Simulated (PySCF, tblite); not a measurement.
# MgS₂O₄ (+2), an ion with solvent molecules: infrared bands, interaction energy, NMR shifts and core binding energies, part 2 of 3

tblite 0.8.0 and PySCF 2.14.0. Atoms count from 0, parts from 1. The steps go on from the part before.

### Step 6. NMR shieldings: PBE0/pcSseg-1

The job: settings as JSON, then the geometry in Å.

```
{"job": {"kind": "nmr", "xc": "PBE0", "basis": "pcSseg-1"}, "charge": 2, "multiplicity": 1, "parts": [{"atoms": "0-0", "charge": 2, "multiplicity": 1}, {"atoms": "1-3", "charge": 0, "multiplicity": 1}, {"atoms": "4-6", "charge": 0, "multiplicity": 1}]}
Mg     2.118488     0.880891    -0.649428
O      2.690321     2.149946     1.056832
S      3.357159     1.073482     1.827743
O      3.209444    -0.128756     0.972734
O      0.273391     0.503423    -1.787652
S      0.884246     0.682156    -3.126435
O      2.304959     0.991437    -2.836587
```

Level: GIAO PBE0/pcSseg-1 NMR shielding, non-relativistic, gas phase.

Log:

```text
coarse grid: 9216 points
cycle   1  E = -1295.4287562692  dE =  2.560e+00  |g| = 1.326e+00  |ddm| = 3.330e+00
cycle   2  E = -1294.5748716547  dE =  8.539e-01  |g| = 2.499e+00  |ddm| = 2.386e+00
cycle   3  E = -1295.7731977576  dE = -1.198e+00  |g| = 1.221e-01  |ddm| = 1.528e+00
cycle   4  E = -1295.7761511909  dE = -2.953e-03  |g| = 3.435e-02  |ddm| = 1.187e-01
cycle   5  E = -1295.7763465045  dE = -1.953e-04  |g| = 7.249e-03  |ddm| = 1.897e-02
cycle   6  E = -1295.7763467954  dE = -2.908e-07  |g| = 7.634e-03  |ddm| = 8.239e-03
cycle   7  E = -1295.7763578835  dE = -1.109e-05  |g| = 1.046e-03  |ddm| = 4.659e-03
cycle   8  E = -1295.7763581076  dE = -2.241e-07  |g| = 1.189e-04  |ddm| = 8.740e-04
final grid: 79856 points
cycle   9  E = -1295.8647597831  dE = -2.113e-05  |g| = 8.686e-03  |ddm| = 1.640e-02
cycle  10  E = -1295.8647413256  dE =  1.846e-05  |g| = 1.317e-02  |ddm| = 1.044e-02
cycle  11  E = -1295.8647706649  dE = -2.934e-05  |g| = 2.080e-03  |ddm| = 7.418e-03
cycle  12  E = -1295.8647715060  dE = -8.411e-07  |g| = 3.229e-04  |ddm| = 1.680e-03
cycle  13  E = -1295.8647715123  dE = -6.318e-09  |g| = 2.662e-04  |ddm| = 3.108e-04
cycle  14  E = -1295.8647715258  dE = -1.352e-08  |g| = 2.245e-05  |ddm| = 1.523e-04
cycle  15  E = -1295.8647715259  dE = -1.087e-10  |g| = 3.875e-06  |ddm| = 2.231e-05
converged SCF energy = -1295.8647715259

GIAO shielding tensors (ppm)
atom      isotropic    diamagn.    paramagn.     s11        s22        s33       span
  0 Mg     590.970     707.525    -116.555    561.215    561.621    650.075     88.861
  1 O     -323.353     400.425    -723.778   -712.865   -302.379     45.185    758.050
  2 S     -409.833    1056.021   -1465.854   -935.476   -295.578      1.554    937.030
  3 O     -322.855     399.300    -722.155   -712.296   -301.349     45.080    757.377
  4 O     -323.264     395.494    -718.758   -712.712   -302.627     45.548    758.260
  5 S     -409.676    1054.386   -1464.062   -935.482   -295.274      1.728    937.211
  6 O     -322.424     402.818    -725.242   -711.688   -301.016     45.433    757.121

== part 1 alone, relaxed ==
coarse grid: 1624 points
cycle   1  E = -199.1101863029  dE =  8.271e-01  |g| = 1.474e-01  |ddm| = 1.667e+00
cycle   2  E = -199.1121840578  dE = -1.998e-03  |g| = 8.960e-02  |ddm| = 6.192e-02
cycle   3  E = -199.1127411422  dE = -5.571e-04  |g| = 3.329e-03  |ddm| = 1.835e-02
cycle   4  E = -199.1127419788  dE = -8.365e-07  |g| = 5.654e-05  |ddm| = 9.169e-04
final grid: 11536 points
cycle   5  E = -199.1197490381  dE = -6.289e-07  |g| = 1.847e-03  |ddm| = 1.037e-03
cycle   6  E = -199.1197492064  dE = -1.683e-07  |g| = 9.884e-04  |ddm| = 5.940e-04
cycle   7  E = -199.1197492742  dE = -6.773e-08  |g| = 4.024e-07  |ddm| = 2.076e-04
cycle   8  E = -199.1197492742  dE = -2.842e-14  |g| = 4.115e-09  |ddm| = 1.028e-07
converged SCF energy = -199.1197492742

GIAO shielding tensors (ppm)
atom      isotropic    diamagn.    paramagn.     s11        s22        s33       span
  0 Mg     694.729     694.729      -0.000    694.729    694.729    694.729      0.000

== part 2 alone, relaxed ==
coarse grid: 3800 points
cycle   1  E = -548.0379381206  dE =  8.027e-01  |g| = 9.866e-01  |ddm| = 2.213e+00
cycle   2  E = -547.5460109591  dE =  4.919e-01  |g| = 1.887e+00  |ddm| = 1.732e+00
cycle   3  E = -548.2246278430  dE = -6.786e-01  |g| = 3.617e-02  |ddm| = 1.191e+00
cycle   4  E = -548.2248974819  dE = -2.696e-04  |g| = 1.706e-02  |ddm| = 6.024e-02
cycle   5  E = -548.2249586944  dE = -6.121e-05  |g| = 2.039e-03  |ddm| = 1.368e-02
cycle   6  E = -548.2249596017  dE = -9.073e-07  |g| = 9.183e-04  |ddm| = 2.530e-03
final grid: 34168 points
cycle   7  E = -548.2654415524  dE = -6.851e-06  |g| = 6.982e-03  |ddm| = 1.236e-02
cycle   8  E = -548.2654212225  dE =  2.033e-05  |g| = 1.247e-02  |ddm| = 1.036e-02
cycle   9  E = -548.2654472309  dE = -2.601e-05  |g| = 3.396e-03  |ddm| = 8.154e-03
cycle  10  E = -548.2654492136  dE = -1.983e-06  |g| = 1.118e-03  |ddm| = 2.419e-03
cycle  11  E = -548.2654494557  dE = -2.421e-07  |g| = 4.111e-05  |ddm| = 7.394e-04
cycle  12  E = -548.2654494561  dE = -3.928e-10  |g| = 8.258e-06  |ddm| = 4.390e-05
converged SCF energy = -548.2654494561

GIAO shielding tensors (ppm)
atom      isotropic    diamagn.    paramagn.     s11        s22        s33       span
  0 O     -394.143     399.741    -793.883   -996.331   -296.061    109.963   1106.293
  1 S     -335.326    1052.821   -1388.147   -706.757   -301.919      2.698    709.455
  2 O     -394.154     399.741    -793.895   -996.355   -296.063    109.955   1106.310
```

Run time: 23 s. Hardware: 1 thread of Arm Neoverse N1, shared host; peak memory 0.7 GiB.

The references, computed at this level on geometries of the same kind, shield at (ppm): $^{17}$O H2O 334.6, $^{33}$S CS2 496. Their shielding less the atom's gives the shift. The references are single molecules in the gas phase, so shifts against H2O, NH3, PH3, H3PO4 or CFCl3 are not on the usual liquid scales and can be off by tens of ppm. Atoms listed in one row are averaged.

| atoms | environment | σ (ppm) | δ (ppm) |
| --- | --- | --- | --- |
| Mg0 |  | 591 | – |
| O1, O3, O4, O6 | oxygen bonded to Mg, S | -323.0 | 657.5 |
| S2, S5 |  | -410 | 905 |

Charges from the same density, by scheme (e):

| atoms | Mulliken | IAO | Hirshfeld | ESP fit |
| --- | --- | --- | --- | --- |
| Mg0 | 1.49 | 1.62 | 0.95 | 1.43 |
| O1, O3, O4, O6 | -0.48 | -0.71 | -0.14 | -0.40 |
| S2, S5 | 1.22 | 1.61 | 0.81 | 1.08 |

Mayer bond orders: O1–S2 1.64, S2–O3 1.64, O4–S5 1.64, S5–O6 1.64, Mg0–O1 0.21, Mg0–O3 0.21, Mg0–O4 0.21, Mg0–O6 0.21.

### Step 7. X-ray photoelectron lines: SCAN, X2C

The job: settings as JSON, then the geometry in Å.

```
{"job": {"kind": "xps", "holes": 3}, "charge": 2, "multiplicity": 1, "parts": [{"atoms": "0-0", "charge": 2, "multiplicity": 1}, {"atoms": "1-3", "charge": 0, "multiplicity": 1}, {"atoms": "4-6", "charge": 0, "multiplicity": 1}]}
Mg     2.118488     0.880891    -0.649428
O      2.690321     2.149946     1.056832
S      3.357159     1.073482     1.827743
O      3.209444    -0.128756     0.972734
O      0.273391     0.503423    -1.787652
S      0.884246     0.682156    -3.126435
O      2.304959     0.991437    -2.836587
```

Level: delta-SCF UKS SCAN, pcX-2 on the ionised atom, pcseg-1 elsewhere, spin-free X2C.

Log:

```text
ground state, core basis on atom 0 (Mg), 137 functions
  cycle   1  E = -1298.57440292  |g| = 1.28e+00
  cycle   2  E = -1297.04742009  |g| = 2.97e+00
  cycle   3  E = -1298.91908757  |g| = 1.48e-01
  cycle   4  E = -1298.92357582  |g| = 7.06e-02
  cycle   5  E = -1298.92204096  |g| = 1.11e-01
  cycle   6  E = -1298.92464720  |g| = 5.51e-03
  cycle   7  E = -1298.92465528  |g| = 2.32e-03
  cycle   8  E = -1298.92465532  |g| = 1.83e-03
  cycle   9  E = -1298.92465593  |g| = 6.93e-04
  cycle  10  E = -1298.92465764  |g| = 2.78e-04
  E(ground) = -1298.98815945 Eh
hole in Mg 1s of atom 0
  cycle   1  E = -1249.28070820  |g| = 3.63e+00
  cycle   2  E = -1249.66161950  |g| = 1.83e+00
  cycle   3  E = -1250.09697446  |g| = 4.90e-01
  cycle   4  E = -1250.19058983  |g| = 2.54e-01
  cycle   5  E = -1250.22802599  |g| = 8.58e-02
  cycle   6  E = -1250.22893412  |g| = 7.43e-02
  cycle   7  E = -1250.23032431  |g| = 4.53e-02
  cycle   8  E = -1250.23116411  |g| = 4.29e-03
  cycle   9  E = -1250.23117366  |g| = 6.33e-04
  cycle  10  E = -1250.23117302  |g| = 2.90e-04
  E(ion) = -1250.28646379 Eh   <S^2> = 0.7531   hole on atom = 1.000   binding energy = 1325.241 eV
ground state, core basis on atom 5 (S), 144 functions
  cycle   1  E = -1299.08406349  |g| = 4.13e-01
  cycle   2  E = -1299.08379043  |g| = 7.95e-02
  cycle   3  E = -1299.08090719  |g| = 1.41e-01
  cycle   4  E = -1299.08476739  |g| = 2.71e-02
  cycle   5  E = -1299.08484334  |g| = 1.64e-02
  cycle   6  E = -1299.08489958  |g| = 2.43e-03
  cycle   7  E = -1299.08489953  |g| = 4.77e-04
  E(ground) = -1299.11902058 Eh
hole in S 2p of atom 5
  cycle   1  E = -1291.83713217  |g| = 1.52e+00
  cycle   2  E = -1279.74360053  |g| = 3.27e+00
  cycle   3  E = -1275.71313297  |g| = 3.20e+00
  cycle   4  E = -1291.72827198  |g| = 1.06e+00
  cycle   5  E = -1292.14377301  |g| = 4.44e-01
  cycle   6  E = -1292.21501873  |g| = 1.61e-01
  cycle   7  E = -1292.07052177  |g| = 4.63e-01
  cycle   8  E = -1292.22481342  |g| = 1.23e-01
  cycle   9  E = -1292.08900550  |g| = 3.83e-01
  cycle  10  E = -1292.09730445  |g| = 3.62e-01
  cycle  11  E = -1292.10196355  |g| = 3.53e-01
  cycle  12  E = -1292.10511142  |g| = 3.47e-01
  cycle  13  E = -1292.10223362  |g| = 3.52e-01
  cycle  14  E = -1292.10075677  |g| = 3.53e-01
  cycle  15  E = -1292.11117743  |g| = 3.34e-01
  cycle  16  E = -1292.11192865  |g| = 3.34e-01
  cycle  17  E = -1292.10245488  |g| = 3.48e-01
  cycle  18  E = -1292.22695093  |g| = 1.28e-01
  cycle  19  E = -1292.21835475  |g| = 1.67e-01
  cycle  20  E = -1292.11345869  |g| = 3.34e-01
  cycle  21  E = -1292.10316848  |g| = 3.48e-01
  cycle  22  E = -1292.10458640  |g| = 3.46e-01
  cycle  23  E = -1292.10480464  |g| = 3.45e-01
  cycle  24  E = -1292.10596076  |g| = 3.44e-01
  cycle  25  E = -1292.10454701  |g| = 3.46e-01
  cycle  26  E = -1292.10556163  |g| = 3.44e-01
  cycle  27  E = -1292.10656347  |g| = 3.41e-01
  cycle  28  E = -1292.12062242  |g| = 3.27e-01
  cycle  29  E = -1292.15413362  |g| = 2.94e-01
  cycle  30  E = -1292.16154758  |g| = 3.53e-01
  cycle  31  E = -1292.20166460  |g| = 2.32e-01
  cycle  32  E = -1292.21391218  |g| = 1.72e-01
  cycle  33  E = -1292.10177981  |g| = 3.50e-01
  cycle  34  E = -1292.10033454  |g| = 3.52e-01
  cycle  35  E = -1292.10002211  |g| = 3.53e-01
  cycle  36  E = -1292.10002965  |g| = 3.53e-01
  cycle  37  E = -1292.10036781  |g| = 3.53e-01
  cycle  38  E = -1292.10030030  |g| = 3.53e-01
  cycle  39  E = -1292.10352693  |g| = 3.46e-01
  cycle  40  E = -1292.10376355  |g| = 3.45e-01
  cycle  41  E = -1292.21992034  |g| = 1.53e-01
  cycle  42  E = -1292.21825238  |g| = 1.51e-01
  cycle  43  E = -1292.22109767  |g| = 1.44e-01
  cycle  44  E = -1292.21743174  |g| = 1.56e-01
  cycle  45  E = -1292.21782188  |g| = 1.56e-01
  cycle  46  E = -1292.21935416  |g| = 1.49e-01
  cycle  47  E = -1292.22183949  |g| = 1.43e-01
  cycle  48  E = -1292.22061269  |g| = 1.47e-01
  cycle  49  E = -1292.22254777  |g| = 1.42e-01
  cycle  50  E = -1292.22608701  |g| = 1.32e-01
hole again with damping 0.5
  cycle   1  E = -1291.83713217  |g| = 1.52e+00
  cycle   2  E = -1279.74360053  |g| = 3.27e+00
  cycle   3  E = -1221.08944201  |g| = 6.41e+00
  cycle   4  E = -1167.59873629  |g| = 9.09e+00
  cycle   5  E = -1169.79919240  |g| = 7.09e+00
  cycle   6  E = -1279.24394077  |g| = 3.40e+00
  cycle   7  E = -1289.28049739  |g| = 1.68e+00
  cycle   8  E = -1291.93501886  |g| = 7.83e-01
  cycle   9  E = -1292.14807529  |g| = 4.35e-01
  cycle  10  E = -1292.20699508  |g| = 2.33e-01
  cycle  11  E = -1292.21276267  |g| = 1.95e-01
  cycle  12  E = -1291.20450687  |g| = 8.75e-01
  cycle  13  E = -1292.22107692  |g| = 1.32e-01
  cycle  14  E = -1291.22808590  |g| = 8.34e-01
  cycle  15  E = -1291.24142238  |g| = 8.25e-01
  cycle  16  E = -1291.23707432  |g| = 8.28e-01
  cycle  17  E = -1291.23745038  |g| = 8.27e-01
  cycle  18  E = -1291.23650144  |g| = 8.26e-01
  cycle  19  E = -1291.40756330  |g| = 8.30e-01
  cycle  20  E = -1291.87243201  |g| = 6.26e-01
  cycle  21  E = -1292.10192477  |g| = 3.55e-01
  cycle  22  E = -1292.22884417  |g| = 1.29e-01
  cycle  23  E = -1292.10205596  |g| = 3.50e-01
  cycle  24  E = -1292.20783107  |g| = 2.09e-01
  cycle  25  E = -1292.14683419  |g| = 2.92e-01
  cycle  26  E = -1292.17597548  |g| = 2.54e-01
  cycle  27  E = -1292.12211338  |g| = 3.26e-01
  cycle  28  E = -1292.11232337  |g| = 3.37e-01
  cycle  29  E = -1292.11399438  |g| = 3.32e-01
  cycle  30  E = -1292.24484651  |g| = 1.44e-02
  cycle  31  E = -1292.23377362  |g| = 1.12e-01
  cycle  32  E = -1292.13158304  |g| = 3.18e-01
  cycle  33  E = -1292.22210617  |g| = 1.58e-01
  cycle  34  E = -1292.22931894  |g| = 1.32e-01
  cycle  35  E = -1292.24297103  |g| = 4.31e-02
  cycle  36  E = -1292.19148650  |g| = 2.34e-01
  cycle  37  E = -1292.21982861  |g| = 1.64e-01
  cycle  38  E = -1292.20113416  |g| = 2.14e-01
  cycle  39  E = -1292.21351557  |g| = 1.83e-01
  cycle  40  E = -1292.15483593  |g| = 2.90e-01
  cycle  41  E = -1292.15454617  |g| = 2.90e-01
  cycle  42  E = -1292.16278516  |g| = 2.79e-01
  cycle  43  E = -1292.16387573  |g| = 2.78e-01
  cycle  44  E = -1292.15826813  |g| = 2.86e-01
  cycle  45  E = -1292.15383657  |g| = 2.91e-01
  cycle  46  E = -1292.23292062  |g| = 1.12e-01
  cycle  47  E = -1292.24495000  |g| = 9.21e-03
  cycle  48  E = -1292.24054169  |g| = 6.66e-02
  cycle  49  E = -1292.23313185  |g| = 1.13e-01
  cycle  50  E = -1292.23868197  |g| = 7.79e-02
  cycle  51  E = -1292.23961847  |g| = 7.17e-02
  cycle  52  E = -1292.24432118  |g| = 2.67e-02
  cycle  53  E = -1292.24403780  |g| = 3.12e-02
  cycle  54  E = -1292.24487674  |g| = 1.19e-02
  cycle  55  E = -1292.24486522  |g| = 1.25e-02
  cycle  56  E = -1292.24485377  |g| = 1.30e-02
  cycle  57  E = -1292.24488938  |g| = 1.14e-02
  cycle  58  E = -1292.24491229  |g| = 1.04e-02
  cycle  59  E = -1292.24499714  |g| = 4.60e-03
  cycle  60  E = -1292.24500995  |g| = 2.66e-03
  cycle  61  E = -1292.24500993  |g| = 2.81e-03
  cycle  62  E = -1292.24501114  |g| = 2.38e-03
  cycle  63  E = -1292.24501180  |g| = 2.15e-03
  cycle  64  E = -1292.24501356  |g| = 2.03e-03
  cycle  65  E = -1292.24501439  |g| = 1.73e-03
  cycle  66  E = -1292.24501497  |g| = 1.25e-03
  cycle  67  E = -1292.24501371  |g| = 1.56e-03
  cycle  68  E = -1292.24501611  |g| = 1.17e-03
  cycle  69  E = -1292.24501610  |g| = 8.80e-04
  cycle  70  E = -1292.24501717  |g| = 6.78e-04
  cycle  71  E = -1292.24501624  |g| = 3.32e-04
  E(ion) = -1292.28754677 Eh   <S^2> = 1.0490   hole on atom = 1.002   binding energy = 185.894 eV
  2p3/2 = 185.660 eV   2p1/2 = 186.909 eV
ground state, core basis on atom 6 (O), 133 functions
  cycle   1  E = -1298.93023599  |g| = 1.35e-01
  cycle   2  E = -1298.90520937  |g| = 3.61e-01
  cycle   3  E = -1298.93066657  |g| = 8.56e-02
  cycle   4  E = -1298.93166247  |g| = 5.14e-02
  cycle   5  E = -1298.93220153  |g| = 6.11e-03
  cycle   6  E = -1298.93220804  |g| = 1.13e-03
  cycle   7  E = -1298.93220865  |g| = 2.21e-03
  cycle   8  E = -1298.93220860  |g| = 2.27e-04
  E(ground) = -1298.98091925 Eh
hole in O 1s of atom 6
  cycle   1  E = -1277.87207711  |g| = 2.23e+00
  cycle   2  E = -1275.89688822  |g| = 2.58e+00
  cycle   3  E = -1275.73638450  |g| = 1.56e+00
  cycle   4  E = -1277.25294931  |g| = 1.11e+00
  cycle   5  E = -1278.42214796  |g| = 8.17e-01
  cycle   6  E = -1278.64417929  |g| = 3.46e-01
  cycle   7  E = -1278.68443001  |g| = 1.99e-01
  cycle   8  E = -1278.69803228  |g| = 1.37e-01
  cycle   9  E = -1278.70432102  |g| = 7.60e-02
  cycle  10  E = -1277.52099309  |g| = 8.85e-01
  cycle  11  E = -1277.55924416  |g| = 8.76e-01
  cycle  12  E = -1277.55203632  |g| = 8.74e-01
  cycle  13  E = -1277.53119872  |g| = 8.75e-01
  cycle  14  E = -1277.52486262  |g| = 8.78e-01
  cycle  15  E = -1277.52740435  |g| = 8.76e-01
  cycle  16  E = -1278.70501713  |g| = 7.14e-02
  cycle  17  E = -1277.52297503  |g| = 8.78e-01
  cycle  18  E = -1277.52387877  |g| = 8.77e-01
  cycle  19  E = -1278.70648950  |g| = 5.91e-02
  cycle  20  E = -1278.70749000  |g| = 4.97e-02
  cycle  21  E = -1278.52576306  |g| = 4.09e-01
  cycle  22  E = -1278.49416539  |g| = 4.22e-01
  cycle  23  E = -1278.49355799  |g| = 4.23e-01
  cycle  24  E = -1278.49367693  |g| = 4.23e-01
  cycle  25  E = -1278.49384042  |g| = 4.23e-01
  cycle  26  E = -1278.49352084  |g| = 4.23e-01
  cycle  27  E = -1278.49515340  |g| = 4.20e-01
  cycle  28  E = -1278.49514220  |g| = 4.21e-01
  cycle  29  E = -1278.49316902  |g| = 4.23e-01
  cycle  30  E = -1278.49081141  |g| = 4.26e-01
  cycle  31  E = -1278.59095494  |g| = 4.93e-01
  cycle  32  E = -1278.66840136  |g| = 2.66e-01
  cycle  33  E = -1278.68916347  |g| = 1.88e-01
  cycle  34  E = -1278.70010623  |g| = 1.14e-01
  cycle  35  E = -1278.49721925  |g| = 4.15e-01
  cycle  36  E = -1278.49691815  |g| = 4.15e-01
  cycle  37  E = -1278.49962117  |g| = 4.10e-01
  cycle  38  E = -1278.49792099  |g| = 4.13e-01
  cycle  39  E = -1278.49648201  |g| = 4.16e-01
  cycle  40  E = -1278.49383496  |g| = 4.21e-01
  cycle  41  E = -1278.49348719  |g| = 4.21e-01
  cycle  42  E = -1278.49563351  |g| = 4.17e-01
  cycle  43  E = -1278.70043037  |g| = 1.15e-01
  cycle  44  E = -1278.70188155  |g| = 1.02e-01
  cycle  45  E = -1278.70298708  |g| = 9.19e-02
  cycle  46  E = -1277.53739182  |g| = 8.75e-01
  cycle  47  E = -1277.58109839  |g| = 8.85e-01
  cycle  48  E = -1278.49091036  |g| = 4.25e-01
  cycle  49  E = -1278.49209017  |g| = 4.24e-01
  cycle  50  E = -1278.49226086  |g| = 4.23e-01
hole again with damping 0.5
  cycle   1  E = -1277.87207711  |g| = 2.23e+00
  cycle   2  E = -1275.89688822  |g| = 2.58e+00
  cycle   3  E = -1275.47350603  |g| = 1.76e+00
  cycle   4  E = -1265.78655958  |g| = 2.90e+00
  cycle   5  E = -1218.98375839  |g| = 7.75e+00
  cycle   6  E = -1264.74881187  |g| = 3.82e+00
  cycle   7  E = -1260.95036478  |g| = 3.27e+00
  cycle   8  E = -1277.92963200  |g| = 1.30e+00
  cycle   9  E = -1278.32096970  |g| = 8.91e-01
  cycle  10  E = -1278.67597649  |g| = 2.56e-01
  cycle  11  E = -1278.69703687  |g| = 1.67e-01
  cycle  12  E = -1278.70838505  |g| = 7.28e-02
  cycle  13  E = -1278.49200891  |g| = 4.23e-01
  cycle  14  E = -1278.71158415  |g| = 1.89e-02
  cycle  15  E = -1278.69322666  |g| = 1.42e-01
  cycle  16  E = -1278.70755987  |g| = 6.62e-02
  cycle  17  E = -1278.66491959  |g| = 2.24e-01
  cycle  18  E = -1278.66383050  |g| = 2.26e-01
  cycle  19  E = -1278.68854637  |g| = 1.58e-01
  cycle  20  E = -1278.71163411  |g| = 1.25e-02
  cycle  21  E = -1278.71153758  |g| = 1.54e-02
  cycle  22  E = -1278.71165767  |g| = 1.10e-02
  cycle  23  E = -1278.71140667  |g| = 1.90e-02
  cycle  24  E = -1278.71171172  |g| = 8.60e-03
  cycle  25  E = -1278.71163339  |g| = 1.18e-02
  cycle  26  E = -1278.71178845  |g| = 1.23e-03
  cycle  27  E = -1278.71177846  |g| = 3.12e-03
  cycle  28  E = -1278.71178945  |g| = 1.00e-04
  E(ion) = -1278.76206399 Eh   <S^2> = 0.9146   hole on atom = 1.000   binding energy = 550.183 eV

== part 1 alone, relaxed ==
ground state, core basis on atom 0 (Mg), 45 functions
  cycle   1  E = -199.54232718  |g| = 1.73e-01
  cycle   2  E = -199.54497972  |g| = 1.20e-01
  cycle   3  E = -199.54582486  |g| = 3.53e-03
  cycle   4  E = -199.54582453  |g| = 5.57e-04
  cycle   5  E = -199.54582543  |g| = 3.42e-05
  E(ground) = -199.55435393 Eh
hole in Mg 1s of atom 0
  cycle   1  E = -149.65798717  |g| = 3.61e+00
  cycle   2  E = -150.30113607  |g| = 1.56e+00
  cycle   3  E = -150.50417326  |g| = 1.70e-01
  cycle   4  E = -150.50572128  |g| = 1.02e-02
  cycle   5  E = -150.50572337  |g| = 1.12e-03
  cycle   6  E = -150.50572386  |g| = 7.05e-05
  E(ion) = -150.50813892 Eh   <S^2> = 0.7523   hole on atom = 1.000   binding energy = 1334.615 eV

== part 3 alone, relaxed ==
ground state, core basis on atom 1 (S), 88 functions
  cycle   1  E = -549.60551180  |g| = 9.68e-01
  cycle   2  E = -548.72675414  |g| = 2.30e+00
  cycle   3  E = -549.78958490  |g| = 7.17e-02
  cycle   4  E = -549.79031123  |g| = 3.21e-02
  cycle   5  E = -549.79048598  |g| = 1.51e-02
  cycle   6  E = -549.79044946  |g| = 2.01e-02
  cycle   7  E = -549.79053276  |g| = 8.91e-04
  cycle   8  E = -549.79053358  |g| = 1.95e-04
  E(ground) = -549.79759139 Eh
hole in S 2p of atom 1
  cycle   1  E = -542.95647335  |g| = 1.52e+00
  cycle   2  E = -542.28119263  |g| = 1.84e+00
  cycle   3  E = -542.92236815  |g| = 1.02e+00
  cycle   4  E = -543.34089248  |g| = 1.16e-01
  cycle   5  E = -543.34448741  |g| = 3.21e-02
  cycle   6  E = -543.34474871  |g| = 2.08e-02
  cycle   7  E = -543.34422791  |g| = 4.10e-02
  cycle   8  E = -543.34493094  |g| = 2.06e-03
  cycle   9  E = -543.34493414  |g| = 8.51e-04
  cycle  10  E = -543.34493366  |g| = 2.05e-04
  E(ion) = -543.35978947 Eh   <S^2> = 0.7537   hole on atom = 1.001   binding energy = 175.182 eV
  2p3/2 = 174.926 eV   2p1/2 = 176.172 eV
ground state, core basis on atom 2 (O), 77 functions
  cycle   1  E = -549.63619711  |g| = 1.26e-01
  cycle   2  E = -549.61524783  |g| = 3.27e-01
  cycle   3  E = -549.63611219  |g| = 8.72e-02
  cycle   4  E = -549.63714653  |g| = 5.20e-02
  cycle   5  E = -549.63767794  |g| = 2.79e-03
  cycle   6  E = -549.63767740  |g| = 5.23e-04
  cycle   7  E = -549.63767850  |g| = 1.40e-04
  E(ground) = -549.65951086 Eh
hole in O 1s of atom 2
  cycle   1  E = -528.97477538  |g| = 2.23e+00
  cycle   2  E = -527.52385280  |g| = 2.70e+00
  cycle   3  E = -528.99145706  |g| = 1.34e+00
  cycle   4  E = -529.52899312  |g| = 8.12e-01
  cycle   5  E = -529.79595298  |g| = 1.56e-01
  cycle   6  E = -529.80374472  |g| = 7.22e-02
  cycle   7  E = -529.80580267  |g| = 1.63e-02
  cycle   8  E = -529.80591718  |g| = 2.82e-03
  cycle   9  E = -529.80592471  |g| = 9.97e-04
  cycle  10  E = -529.80592669  |g| = 4.57e-04
  E(ion) = -529.82856811 Eh   <S^2> = 0.7724   hole on atom = 1.000   binding energy = 539.627 eV
```

It took 1.9 min on 1 thread of Arm Neoverse N1, shared host; peak memory 0.42 GiB.

The holes in one table. −ε is the ground-state orbital energy:

| hole | stands for | environment | ΔSCF (eV; 2p as the shell's mean) | −ε (eV) | ⟨S²⟩ |
| --- | --- | --- | --- | --- | --- |
| Mg1s on Mg0 | Mg0 |  | 1325.24 | 1283.7 | 0.753 |
| S2p on S5 | S2, S5 |  | 186.08 (doubtful) | 173.5 | 1.049 |
| O1s on O6 | O1, O3, O4, O6 | oxygen bonded to Mg, S | 550.18 (doubtful) | 529.0 | 0.915 |

Each hole run stands for the others of its class of like atoms.

Doubtful: the ion did not converge, its hole moved, or its ⟨S²⟩ is well above 0.75.

[end of part 2 of 3]
